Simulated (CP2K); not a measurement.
# GFN2-xTB run of SiHClF2 (SMILES F[SiH](F)Cl)

What is the vertical ionisation energy of SiHClF2 at GFN2-xTB? 

The calculation is run with CP2K 2026.2.

6 further runs of the same task are left out: 2 that didn't finish, 4 set aside as unsound or not needed. Runs told in other sessions of the task aren't counted.

## 1. The structure to begin with

SiHClF2 has 5 atoms, charge 0, and is taken as a singlet. As SMILES, `F[SiH](F)Cl`. Geometry: relaxed at PBE0-D4/def2-TZVP.

Bond lengths: F1–Si2 1.577 Å, Si2–F3 1.577 Å, Si2–Cl4 2.018 Å, Si2–H5 1.465 Å. Angles: F1–Si2–F3 107.6°, F1–Si2–Cl4 109.0°, F3–Si2–Cl4 109.0°, F1–Si2–H5 109.8°, F3–Si2–H5 109.8°, Cl4–Si2–H5 111.5°.

## 2. The energy at GFN2-xTB

The input, molecule.xyz:

```xyz
5

F     -0.339600    -0.621400     1.420100
Si     0.095900    -0.000200     0.037800
F     -0.033500     1.566800     0.156500
Cl    -1.157500    -0.656000    -1.401500
H      1.484600    -0.363000    -0.254200
```

The input, calc.inp:

```
&FORCE_EVAL
    METHOD Quickstep
    &DFT
        CHARGE 0
        MULTIPLICITY 1
        &QS
            METHOD XTB
            EPS_DEFAULT 1.0E-10
            &XTB
                GFN_TYPE TBLITE
                &TBLITE
                    METHOD GFN2
                &END TBLITE
                CHECK_ATOMIC_CHARGES F
            &END XTB
        &END QS
        &POISSON
            PERIODIC NONE
            POISSON_SOLVER ANALYTIC
        &END POISSON
        &SCF
            SCF_GUESS ATOMIC
            EPS_SCF 1.0E-06
            MAX_SCF 150
            ADDED_MOS 2
            &DIAGONALIZATION
                ALGORITHM STANDARD
            &END DIAGONALIZATION
            &MIXING
                METHOD DIRECT_P_MIXING
                ALPHA 0.4
            &END MIXING
            &SMEAR ON
                METHOD FERMI_DIRAC
                ELECTRONIC_TEMPERATURE [K] 300
            &END SMEAR
        &END SCF
        &PRINT
            &MOMENTS
                PERIODIC F
                REFERENCE COM
                MAX_MOMENT 1
            &END MOMENTS
            &MO ON
                ENERGIES T
                OCCUPATION_NUMBERS T
                NDIGITS 6
                &EACH
                    QS_SCF 0
                &END EACH
                ADD_LAST NUMERIC
            &END MO
            &HIRSHFELD OFF
            &END HIRSHFELD
        &END PRINT
    &END DFT
    &SUBSYS
        &CELL
            ABC [angstrom] 18.6 18.2 18.8
            PERIODIC NONE
        &END CELL
        &TOPOLOGY
            COORD_FILE_NAME molecule.xyz
            COORD_FILE_FORMAT XYZ
            &CENTER_COORDINATES
            &END CENTER_COORDINATES
        &END TOPOLOGY
    &END SUBSYS
&END FORCE_EVAL
&GLOBAL
    PROJECT_NAME calc
    RUN_TYPE ENERGY
    PRINT_LEVEL MEDIUM
&END GLOBAL
```

On the command line:

```console
$ OMP_NUM_THREADS=1 cp2k.psmp -i calc.inp > calc.out 2>&1
```

Output:

```text
CP2K| version string:                                       CP2K version 2026.2
[...]
 GLOBAL| Method name                                                        CP2K
[...]
 GLOBAL| Run type                                                         ENERGY
[...]
                             - Atoms:                                          5
[...]
                             - Spherical basis functions:                     27
[...]
 Number of electrons:                                                         26
[...]
  *** SCF run converged in    20 steps ***
[...]
  Fermi energy:                                                -0.22625506981246
[...]
 TB_DIPOLE| Moment [Debye]          1.59703373      -0.39637695      -0.29938997
 TB_DIPOLE| Derivative [a.u.]       0.00000000       0.00000000       0.00000000
[...]
 ENERGY| Total FORCE_EVAL ( QS ) energy [hartree]            -16.422409809196779
[...]
```

Wall time 0.26 s (1 thread of Arm Neoverse V2, shared host).

## 3. The doublet cation, same level

molecule.xyz is that of step 2.

The input, job.inp:

```
&GLOBAL
    PROJECT job
    RUN_TYPE ENERGY
    PRINT_LEVEL MEDIUM
&END GLOBAL

&FORCE_EVAL
    METHOD QUICKSTEP
    &DFT
        CHARGE 1
        MULTIPLICITY 2
        UNRESTRICTED_KOHN_SHAM T
        &QS
            METHOD XTB
            EPS_DEFAULT 1.0E-10
            &XTB
                GFN_TYPE TBLITE
                &TBLITE
                    METHOD GFN2
                &END TBLITE
                CHECK_ATOMIC_CHARGES F
            &END XTB
        &END QS
        &POISSON
            PERIODIC NONE
            POISSON_SOLVER ANALYTIC
        &END POISSON
        &SCF
            SCF_GUESS ATOMIC
            EPS_SCF 1.0E-06
            MAX_SCF 150
            ADDED_MOS 2
            &DIAGONALIZATION
                ALGORITHM STANDARD
            &END DIAGONALIZATION
            &MIXING
                METHOD DIRECT_P_MIXING
                ALPHA 0.4
            &END MIXING
            &SMEAR ON
                METHOD FERMI_DIRAC
                ELECTRONIC_TEMPERATURE [K] 300
                FIXED_MAGNETIC_MOMENT 1.0
            &END SMEAR
        &END SCF
        &PRINT
            &MOMENTS
                PERIODIC F
                REFERENCE COM
                MAX_MOMENT 1
            &END MOMENTS
            &MO ON
                ENERGIES T
                OCCUPATION_NUMBERS T
                NDIGITS 6
                &EACH
                    QS_SCF 0
                &END EACH
                ADD_LAST NUMERIC
            &END MO
            &HIRSHFELD OFF
            &END HIRSHFELD
        &END PRINT
    &END DFT
    &SUBSYS
        &CELL
            ABC [angstrom] 18.6 18.2 18.8
            PERIODIC NONE
        &END CELL
        &TOPOLOGY
            COORD_FILE_NAME molecule.xyz
            COORD_FILE_FORMAT XYZ
            &CENTER_COORDINATES
            &END CENTER_COORDINATES
        &END TOPOLOGY
    &END SUBSYS
&END FORCE_EVAL
```

On the command line:

```console
$ OMP_NUM_THREADS=1 cp2k.psmp -i job.inp > job.out 2>&1
```

Output:

```text
CP2K| version string:                                       CP2K version 2026.2
[...]
 GLOBAL| Method name                                                        CP2K
[...]
 GLOBAL| Run type                                                         ENERGY
[...]
                             - Atoms:                                          5
[...]
                             - Spherical basis functions:                     27
[...]
 Number of electrons:                                                         13
[...]
  *** SCF run converged in    44 steps ***
[...]
  Fermi energy:                                                -0.59095795475560
[...]
 TB_DIPOLE| Moment [Debye]          2.57062842      -1.44560169      -1.88068232
 TB_DIPOLE| Derivative [a.u.]       0.00000000       0.00000000       0.00000000
[...]
 ENERGY| Total FORCE_EVAL ( QS ) energy [hartree]            -15.840208545636031
[...]
```

Run time: 0.36 s. Hardware: 1 thread of Arm Neoverse V2, shared host.

## 4. Outcome

At GFN2-xTB:

| quantity | value |
| --- | --- |
| singlet SiHClF2: total energy | -16.42241 Eh |
| singlet SiHClF2: dipole moment (from atomic charges alone) | 1.67 D |
| singlet SiHClF2: HOMO energy | -12.37 eV |
| singlet SiHClF2: LUMO energy | -5.26 eV |
| singlet SiHClF2: HOMO–LUMO gap | 7.11 eV |
| singlet SiHClF2: dispersion energy | -7.16 kJ/mol |
| doublet cation: total energy | -15.84021 Eh |
| doublet cation: HOMO energy (highest over α and β) | -19.36 eV |
| doublet cation: LUMO energy (lowest over α and β) | -19.21 eV |
| doublet cation: dispersion energy | -5.93 kJ/mol |
| vertical ionisation energy (to the doublet cation) | 15.843 eV |

**Reading.** The vertical ionisation energy comes to 15.84 eV (365 kcal/mol). xTB total energies overstate such differences by several eV unless an empirical shift is taken off; none is applied here. The dipole (singlet SiHClF2) comes from point charges on the atoms alone, without atomic dipoles, so it is partial.
